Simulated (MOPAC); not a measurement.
**C3H7FGe (SMILES C[CH](C)[Ge][F]) at PM6-D3H4**

Aim: the adiabatic ionisation energy of C3H7FGe at PM6-D3H4, from 2 runs. 

The calculation is run with MOPAC 23.2.5.

11 further runs of the same task are left out: 1 that didn't finish, 10 set aside as unsound or not needed.

### 1 The structure to begin with

The species is C3H7FGe (12 atoms), meant as a singlet with charge 0. As SMILES, `C[CH](C)[Ge][F]`. All atoms were displaced at random from a relaxed shape. The run starts from this shape.

Bond lengths: C1–C2 1.523 Å, C2–C3 1.514 Å, C2–Ge4 2.012 Å, Ge4–F5 1.761 Å, C1–H6 1.085 Å, C1–H7 1.096 Å, C1–H8 1.123 Å, C2–H9 1.080 Å, C3–H10 1.079 Å, C3–H11 1.082 Å, C3–H12 1.125 Å. Some angles: C1–C2–C3 112.2°, C1–C2–Ge4 109.7°, C3–C2–Ge4 109.8°, C2–Ge4–F5 95.2°, C1–C2–H9 109.6°, C3–C2–H9 108.8°, Ge4–C2–H9 106.5°, C2–C1–H6 111.0°, C2–C1–H7 111.6°, C2–C1–H8 112.4°.

### 2 A structure relaxation at PM6-D3H4

The input, job.mop:

```
pm6-d3h4 charge=0 bonds precise cycles=300 disp gnorm=0.01 ef aux(precision=6) t=10m threads=1
job C3H7FGe
C[CH](C)[Ge][F]
C     -0.748716 +1     0.083507 +1     1.091909 +1
C      0.062281 +1    -0.613683 +1     0.007798 +1
C      1.245334 +1     0.215486 +1    -0.445060 +1
Ge    -1.123737 +1    -1.027218 +1    -1.564516 +1
F     -1.534697 +1     0.651898 +1    -1.901235 +1
H     -1.167814 +1     1.014505 +1     0.726163 +1
H     -0.132326 +1     0.322562 +1     1.966255 +1
H     -1.601841 +1    -0.547589 +1     1.460580 +1
H      0.422371 +1    -1.562071 +1     0.378384 +1
H      1.900652 +1     0.464735 +1     0.374940 +1
H      1.850736 +1    -0.251737 +1    -1.210329 +1
H      0.886720 +1     1.190486 +1    -0.875920 +1
```

Command:

```console
$ mopac job.mop
```

job.out:

```text
MOPAC v23.2.5
PM6-D3H4 CALCULATION RESULTS
[...]
 *  GNORM      - EXIT WHEN GRADIENT NORM DROPS BELOW 0.010
[...]
           Empirical Formula: C3 H7 Ge F  =    12 atoms
      MOLECULAR POINT GROUP   :   C1
[...]
 CYCLE:     1 TIME:   0.004 TIME LEFT: 10.00M  GRAD.:    60.751 HEAT: -43.86244
[...]
 CYCLE:    81 TIME:   0.004 TIME LEFT: 10.00M  GRAD.:     0.008 HEAT: -46.72744
[...]
     SCF FIELD WAS ACHIEVED
[...]
                              SUM =        -46.72744 KCAL/MOL = FINAL HEAT OF FORMATION
          TOTAL ENERGY            =      -1014.33467 EV
          ELECTRONIC ENERGY       =      -3142.31317 EV
          CORE-CORE REPULSION     =       2127.97850 EV
          COSMO AREA              =        134.11 SQUARE ANGSTROMS
          COSMO VOLUME            =        131.41 CUBIC ANGSTROMS
          GRADIENT NORM           =          0.00763          =       0.00220 PER ATOM
          IONIZATION POTENTIAL    =          8.172595 EV
          HOMO LUMO ENERGIES (EV) =         -8.173 -0.933
          NO. OF FILLED LEVELS    =         15
          MOLECULAR WEIGHT        =        134.6767         POINT GROUP:  Cs
[...]
                             CARTESIAN COORDINATES
   1    C       -0.741356239     0.072990520     1.115740537
   2    C        0.060109252    -0.612981005     0.008096343
   3    C        1.256013126     0.231086135    -0.435818753
   4   Ge       -1.117305662    -1.003717052    -1.546574843
   5    F       -1.599921381     0.626810806    -2.006075048
   6    H       -1.120745791     1.063787786     0.771951553
   7    H       -0.082369116     0.247310641     1.998521358
   8    H       -1.598766270    -0.555210576     1.441215172
   9    H        0.444544626    -1.584358911     0.403989893
  10    H        1.930879434     0.407111384     0.434526599
  11    H        1.840034779    -0.283269965    -1.229586326
  12    H        0.918744186     1.225025391    -0.812829516
[...]
              NET ATOMIC CHARGES AND DIPOLE CONTRIBUTIONS
  ATOM NO.   TYPE          CHARGE      No. of ELECS.   s-Pop       p-Pop
    1          C          -0.443841        4.4438     1.08744     3.35640
    2          C          -0.342972        4.3430     1.11585     3.22712
    3          C          -0.443787        4.4438     1.08744     3.35635
    4         Ge           0.763236        3.2368     1.79313     1.44364
    5          F          -0.521509        7.5215     1.96239     5.55912
    6          H           0.156751        0.8432     0.84325
    7          H           0.144797        0.8552     0.85520
    8          H           0.130507        0.8695     0.86949
    9          H           0.124778        0.8752     0.87522
   10          H           0.144754        0.8552     0.85525
   11          H           0.130510        0.8695     0.86949
   12          H           0.156776        0.8432     0.84322
 DIPOLE           X         Y         Z       TOTAL
 POINT-CHG.     0.267    -4.185    -0.072     4.194
 HYBRID         0.909     2.132     1.382     2.699
 SUM            1.176    -2.053     1.311     2.704
[...]
 * JOB ENDED NORMALLY *
[...]
```

Wall time 0.24 s (1 thread of Arm Neoverse V1, shared host).

Steps, from the record of the run:

| step | energy from the first frame kept (eV) | largest force (eV/Å) |
| --- | --- | --- |
| 0 | 0.0000 | 1.1389 |
| 4 | -0.1069 | 0.4173 |
| 8 | -0.1189 | 0.1240 |
| 12 | -0.1224 | 0.0548 |
| 16 | -0.1237 | 0.0200 |
| 20 | -0.1239 | 0.0180 |
| 24 | -0.1240 | 0.0110 |
| 28 | -0.1241 | 0.0129 |
| 32 | -0.1242 | 0.0041 |
| 36 | -0.1242 | 0.0013 |
| 40 | -0.1242 | 0.0043 |
| 44 | -0.1242 | 0.0020 |
| 48 | -0.1242 | 0.0019 |
| 52 | -0.1242 | 0.0018 |
| 56 | -0.1242 | 0.0123 |
| 60 | -0.1242 | 0.0010 |
| 64 | -0.1242 | 0.0008 |
| 68 | -0.1242 | 0.0003 |
| 72 | -0.1242 | 0.0009 |
| 76 | -0.1242 | 0.0003 |
| 80 | -0.1242 | 0.0001 |

After the run. Bond lengths: C1–C2 1.530 Å, C2–C3 1.530 Å, C2–Ge4 1.989 Å, Ge4–F5 1.761 Å, C1–H6 1.115 Å, C1–H7 1.115 Å, C1–H8 1.112 Å, C2–H9 1.117 Å, C3–H10 1.115 Å, C3–H11 1.112 Å, C3–H12 1.115 Å. Some angles: C1–C2–C3 111.9°, C1–C2–Ge4 110.1°, C3–C2–Ge4 110.1°, C2–Ge4–F5 100.6°, C1–C2–H9 108.3°, C3–C2–H9 108.3°, Ge4–C2–H9 108.1°, C2–C1–H6 110.7°, C2–C1–H7 109.5°, C2–C1–H8 111.3°.

### 3 The doublet cation: a geometry optimisation at PM6-D3H4

The input, calc.mop:

```
CHARGE=1 DOUBLET CYCLES=300 DISP UHF GNORM=0.05 PM6-D3H4 AUX(PRECISION=9) THREADS=1
job C3H7FGe

C     -0.741356 1     0.072991 1     1.115741 1
C      0.060109 1    -0.612981 1     0.008096 1
C      1.256013 1     0.231086 1    -0.435819 1
Ge    -1.117306 1    -1.003717 1    -1.546575 1
F     -1.599921 1     0.626811 1    -2.006075 1
H     -1.120746 1     1.063788 1     0.771952 1
H     -0.082369 1     0.247311 1     1.998521 1
H     -1.598766 1    -0.555211 1     1.441215 1
H      0.444545 1    -1.584359 1     0.403990 1
H      1.930879 1     0.407111 1     0.434527 1
H      1.840035 1    -0.283270 1    -1.229586 1
H      0.918744 1     1.225025 1    -0.812830 1
```

Command:

```console
$ mopac calc.mop
```

calc.out:

```text
MOPAC v23.2.5
PM6-D3H4 CALCULATION RESULTS
[...]
 *  GNORM      - EXIT WHEN GRADIENT NORM DROPS BELOW 0.050
[...]
           Empirical Formula: C3 H7 Ge F  =    12 atoms
      MOLECULAR POINT GROUP   :   Cs
[...]
 CYCLE:     1 TIME:   0.012 TIME LEFT:  2.00D  GRAD.:    82.171 HEAT:  135.0012
[...]
 CYCLE:    58 TIME:   0.004 TIME LEFT:  2.00D  GRAD.:     0.046 HEAT:  127.5888
[...]
     SCF FIELD WAS ACHIEVED
[...]
                              SUM =        127.58879 KCAL/MOL = FINAL HEAT OF FORMATION
          TOTAL ENERGY            =      -1006.76686 EV
          ELECTRONIC ENERGY       =      -3109.27340 EV
          CORE-CORE REPULSION     =       2102.50653 EV
          COSMO AREA              =        136.14 SQUARE ANGSTROMS
          COSMO VOLUME            =        133.61 CUBIC ANGSTROMS
          GRADIENT NORM           =          0.04555          =       0.01315 PER ATOM
          IONIZATION POTENTIAL    =         13.823073 EV
          ALPHA SOMO LUMO (EV)    =        -13.823 -5.697
          BETA  SOMO LUMO (EV)    =        -15.832 -6.357
          NO. OF ALPHA ELECTRONS  =         15
          NO. OF BETA  ELECTRONS  =         14
          MOLECULAR WEIGHT        =        134.6767         POINT GROUP:  Cs
[...]
                             CARTESIAN COORDINATES
   1    C       -0.754958325     0.052974603     1.120795504
   2    C        0.221282227    -0.599332964     0.218078741
   3    C        1.266167301     0.211700140    -0.448326097
   4   Ge       -1.166560644    -0.978627528    -1.609836273
   5    F       -1.625461273     0.618601282    -2.037956150
   6    H       -1.148100276     1.032586299     0.742882872
   7    H       -0.196080499     0.308891500     2.077602255
   8    H       -1.598721917    -0.608017543     1.433679280
   9    H        0.491919253    -1.641249694     0.461530670
  10    H        2.026365505     0.487408925     0.351335979
  11    H        1.840370954    -0.339532591    -1.231382839
  12    H        0.900975151     1.191934726    -0.851726202
[...]
              NET ATOMIC CHARGES AND DIPOLE CONTRIBUTIONS
  ATOM NO.   TYPE          CHARGE      No. of ELECS.   s-Pop       p-Pop
    1          C          -0.529400        4.5294     1.09306     3.43634
    2          C          -0.156352        4.1564     1.14751     3.00884
    3          C          -0.529522        4.5295     1.09307     3.43645
    4         Ge           1.355476        2.6445     1.89031     0.75421
    5          F          -0.519350        7.5193     1.95827     5.56108
    6          H           0.199609        0.8004     0.80039
    7          H           0.228943        0.7711     0.77106
    8          H           0.179838        0.8202     0.82016
    9          H           0.162268        0.8377     0.83773
   10          H           0.229015        0.7710     0.77098
   11          H           0.179886        0.8201     0.82011
   12          H           0.199590        0.8004     0.80041
 DIPOLE           X         Y         Z       TOTAL
 POINT-CHG.     1.086    -4.985     0.890     5.179
 HYBRID         0.037     1.653     0.217     1.667
 SUM            1.123    -3.332     1.107     3.686
[...]
                    (S**2)  =    0.757370
[...]
 * JOB ENDED NORMALLY *
[...]
```

It took 0.2 s on 1 thread of Arm Neoverse V1, shared host.

Steps, from the record of the run:

| step | energy from the first frame kept (eV) | largest force (eV/Å) |
| --- | --- | --- |
| 0 | 0.0000 | 2.2419 |
| 3 | -0.2478 | 0.6547 |
| 6 | -0.2811 | 0.5002 |
| 9 | -0.3083 | 0.1770 |
| 12 | -0.3170 | 0.0658 |
| 15 | -0.3185 | 0.0435 |
| 18 | -0.3204 | 0.0562 |
| 21 | -0.3210 | 0.0259 |
| 24 | -0.3212 | 0.0097 |
| 27 | -0.3213 | 0.0083 |
| 30 | -0.3214 | 0.0045 |
| 33 | -0.3214 | 0.0039 |
| 36 | -0.3214 | 0.0097 |
| 39 | -0.3213 | 0.0202 |
| 42 | -0.3214 | 0.0024 |
| 45 | -0.3214 | 0.0018 |
| 48 | -0.3214 | 0.0014 |
| 51 | -0.3214 | 0.0009 |
| 54 | -0.3214 | 0.0039 |
| 57 | -0.3214 | 0.0010 |

After the run. Bond lengths: C1–C2 1.481 Å, C2–C3 1.481 Å, C2–Ge4 2.326 Å, Ge4–F5 1.716 Å, C1–H6 1.121 Å, C1–H7 1.137 Å, C1–H8 1.117 Å, C2–H9 1.104 Å, C3–H10 1.137 Å, C3–H11 1.117 Å, C3–H12 1.121 Å. Some angles: C1–C2–C3 119.9°, C1–C2–Ge4 99.1°, C3–C2–Ge4 99.0°, C2–Ge4–F5 101.8°, C1–C2–H9 116.3°, C3–C2–H9 116.3°, Ge4–C2–H9 99.5°, C2–C1–H6 114.2°, C2–C1–H7 106.7°, C2–C1–H8 114.1°.

### 4 Outcome

At PM6-D3H4:

| quantity | value |
| --- | --- |
| run 1, PM6-D3H4: total energy at the end | -37.27611 Eh |
| run 1, PM6-D3H4: dipole moment | 2.70 D |
| run 1, PM6-D3H4: HOMO energy | -8.17 eV |
| run 1, PM6-D3H4: LUMO energy | -0.93 eV |
| run 1, PM6-D3H4: HOMO–LUMO gap | 7.24 eV |
| run 1, PM6-D3H4: dispersion energy | -4.24 kJ/mol |
| run 1, PM6-D3H4: heat of formation | -46.7 kcal/mol |
| doublet cation: total energy at the end | -36.99800 Eh |
| doublet cation: HOMO energy (over α and β) | -13.82 eV |
| doublet cation: LUMO energy (over α and β) | -6.36 eV |
| doublet cation: dispersion energy | -4.61 kJ/mol |
| doublet cation: heat of formation | 127.6 kcal/mol |
| doublet cation: ⟨S²⟩ | 0.757 |
| adiabatic ionisation energy (to the doublet cation, no zero-point term) | 7.559 eV |

What this shows: The adiabatic ionisation energy (to the doublet cation, no zero-point term) is 7.56 eV (729 kJ/mol). The optimisation (run 1, PM6-D3H4) took 80 steps and changed the energy by -0.124 eV. The optimisation (doublet cation) took 57 steps and changed the energy by -0.321 eV.
